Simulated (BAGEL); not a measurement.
# [GeF3]− (SMILES [F][Ge-]([F])[F]): HF/cc-pVDZ (density fitting with qzvpp-jkfit)

Aim: the vertical ionisation energy of [GeF3]− at HF/cc-pVDZ (density fitting with qzvpp-jkfit), from 2 runs. 

The calculation is run with BAGEL 1.2.2.

2 further runs of the same task are left out: 2 that didn't finish.

### Step 1. Starting point

The species is [GeF3]− (4 atoms), meant as a singlet with charge -1. SMILES: `[F][Ge-]([F])[F]`. The shape comes from GFN2-xTB, which is rough for such elements, and wasn't checked as a minimum.

Bond lengths: Ge1–F2 2.015 Å, Ge1–F3 2.020 Å, Ge1–F4 2.021 Å. Angles: F2–Ge1–F3 101.7°, F2–Ge1–F4 101.8°, F3–Ge1–F4 102.5°.

### Step 2. A single-point energy at HF/cc-pVDZ (density fitting with qzvpp-jkfit)

Contents of hf.json:

```json
{ "bagel": [

{
  "title": "molecule",
  "basis": "cc-pvdz.json",
  "df_basis": "qzvpp-jkfit",
  "angstrom": true,
  "geometry": [
    { "atom": "Ge", "xyz": [      -0.007690,       0.004630,       0.667770 ] },
    { "atom": "F", "xyz": [       1.806220,      -0.034700,      -0.209550 ] },
    { "atom": "F", "xyz": [      -0.868040,       1.590930,      -0.240550 ] },
    { "atom": "F", "xyz": [      -0.930480,      -1.560860,      -0.217670 ] }
  ]
},

{
  "title": "hf",
  "charge": -1
},

{
  "title": "print",
  "file": "orbitals.molden",
  "orbitals": true
}

]}
```

The basis set cc-pVDZ is read from a file made from the Basis Set Exchange's data (not shown).

Command:

```bash
$ BAGEL_NUM_THREADS=1 BAGEL hf.json > hf.out
```

Standard output:

```text
* using 1 threads per process

  ===============================================================
  ===============================================================

  *** Geometry ***

  { "atom" : "Ge", "xyz" : [     -0.014532,      0.008749,      1.261902 ] },
  { "atom" : "F", "xyz" : [      3.413261,     -0.065573,     -0.395992 ] },
  { "atom" : "F", "xyz" : [     -1.640358,      3.006422,     -0.454574 ] },
  { "atom" : "F", "xyz" : [     -1.758352,     -2.949598,     -0.411337 ] },

  Number of auxiliary basis functions:      497

  Since a DF basis is specified, we compute 2- and 3-index integrals:
    o Being stored without compression. Storage requirement is 0.019 GB

  Number of basis functions:       69
  Number of electrons      :       59

    * METHOD: MOLECULE                             0.18

  *** RHF ***

  === Nuclear Repulsion ===
   267.4221014070

      * DIIS with orbital gradients will be used.

  === RHF iteration (cc-pvdz.json) ===
      0      -2373.31250628          0.02390685           0.06
      1      -2373.52698674          0.02022793           0.05
      2      -2373.77297611          0.00140740           0.05
      3      -2373.77555645          0.00040999           0.05
      4      -2373.77588018          0.00015781           0.05
      5      -2373.77593430          0.00003505           0.05
      6      -2373.77593604          0.00000817           0.05
      7      -2373.77593610          0.00000425           0.05
      8      -2373.77593611          0.00000107           0.05
      9      -2373.77593611          0.00000025           0.05
     10      -2373.77593611          0.00000006           0.05
     11      -2373.77593611          0.00000002           0.05
     12      -2373.77593611          0.00000001           0.05
    * SCF iteration converged.

    * Permanent dipole moment:
           (    0.006446,    -0.009380,    -1.170687) a.u.

    * METHOD: HF                                   0.83

    * METHOD: PRINT                                0.01

  ===============================================================
```

It took 1.2 s on 1 thread of Arm Neoverse V2, shared host; peak memory 0.1 GiB.

### Step 3. Doublet neutral GeF3 at the same level

Contents of input.json:

```json
{ "bagel" : [

{
  "title" : "molecule",
  "basis" : "cc-pvdz.json",
  "df_basis" : "qzvpp-jkfit",
  "angstrom" : "true",
  "geometry" : [
    { "atom" : "Ge", "xyz" : [   -0.007690,    0.004630,    0.667770 ] },
    { "atom" : "F", "xyz" : [    1.806220,   -0.034700,   -0.209550 ] },
    { "atom" : "F", "xyz" : [   -0.868040,    1.590930,   -0.240550 ] },
    { "atom" : "F", "xyz" : [   -0.930480,   -1.560860,   -0.217670 ] }
  ]
},
{ "title" : "uhf", "nopen" : 1 },
{ "title" : "print", "file" : "orbitals.molden", "orbitals" : "true" }

]}
```

The basis set cc-pVDZ is read from a file made from the Basis Set Exchange's data (not shown).

Command:

```bash
$ BAGEL_NUM_THREADS=1 BAGEL input.json > input.out
```

Standard output:

```text
* using 1 threads per process

  ===============================================================
  ===============================================================

  *** Geometry ***

  { "atom" : "Ge", "xyz" : [     -0.014532,      0.008749,      1.261902 ] },
  { "atom" : "F", "xyz" : [      3.413261,     -0.065573,     -0.395992 ] },
  { "atom" : "F", "xyz" : [     -1.640358,      3.006422,     -0.454574 ] },
  { "atom" : "F", "xyz" : [     -1.758352,     -2.949598,     -0.411337 ] },

  Number of auxiliary basis functions:      497

  Since a DF basis is specified, we compute 2- and 3-index integrals:
    o Being stored without compression. Storage requirement is 0.019 GB

  Number of basis functions:       69
  Number of electrons      :       59

    * METHOD: MOLECULE                             0.18

  *** Open-shell HF ***

  === Nuclear Repulsion ===
   267.4221014070

      * DIIS with orbital gradients will be used.

  === UHF iteration (cc-pvdz.json) ===
      0      -2373.13113161          0.04977011           0.11
      1      -2373.28310757          0.04759691           0.12
      2      -2373.43692578          0.03279249           0.12
      3      -2373.62049250          0.00175902           0.11
      4      -2373.62336449          0.00068277           0.11
      5      -2373.62426250          0.00035110           0.11
      6      -2373.62476263          0.00021436           0.11
      7      -2373.62499845          0.00013833           0.11
      8      -2373.62510461          0.00008122           0.11
      9      -2373.62512848          0.00003203           0.11
     10      -2373.62513029          0.00001463           0.11
     11      -2373.62513080          0.00000856           0.11
     12      -2373.62513106          0.00000605           0.11
     13      -2373.62513116          0.00000469           0.11
     14      -2373.62513127          0.00000379           0.11
     15      -2373.62513137          0.00000249           0.11
     16      -2373.62513143          0.00000162           0.11
     17      -2373.62513145          0.00000083           0.12
     18      -2373.62513145          0.00000046           0.11
     19      -2373.62513145          0.00000026           0.11
     20      -2373.62513145          0.00000019           0.11
     21      -2373.62513145          0.00000013           0.11
     22      -2373.62513145          0.00000009           0.11
     23      -2373.62513145          0.00000008           0.11
     24      -2373.62513145          0.00000005           0.11
     25      -2373.62513145          0.00000003           0.11
     26      -2373.62513145          0.00000003           0.11
     27      -2373.62513145          0.00000002           0.11
     28      -2373.62513145          0.00000002           0.11
     29      -2373.62513145          0.00000001           0.11
     30      -2373.62513145          0.00000001           0.11
    * SCF iteration converged.

    * S^2 (UHF) is 0.8272

    * Permanent dipole moment:
           (    0.033994,    -0.010902,    -1.877955) a.u.

    * METHOD: UHF                                  3.59

    * METHOD: PRINT                                0.01

  ===============================================================
```

Wall time 4.2 s (1 thread of Arm Neoverse V2, shared host); peak memory 0.1 GiB.

### Step 4. Summary of results

At HF/cc-pVDZ (density fitting with qzvpp-jkfit):

| quantity | value |
| --- | --- |
| singlet [GeF3]−: total energy | -2373.77594 Eh |
| singlet [GeF3]−: HOMO energy | -5.07 eV |
| singlet [GeF3]−: LUMO energy | 8.59 eV |
| singlet [GeF3]−: HOMO–LUMO gap (to an unbound level, set by the basis) | 13.65 eV |
| doublet neutral GeF3: total energy | -2373.62513 Eh |
| doublet neutral GeF3: dipole moment | 4.77 D |
| doublet neutral GeF3: ⟨S²⟩ | 0.827 |
| vertical detachment energy (to the doublet neutral) | 4.104 eV |

Removing an electron at fixed nuclei costs 4.10 eV (95 kcal/mol). −ε(HOMO) before ionisation, 5.07 eV, is 0.96 eV above this ionisation energy.
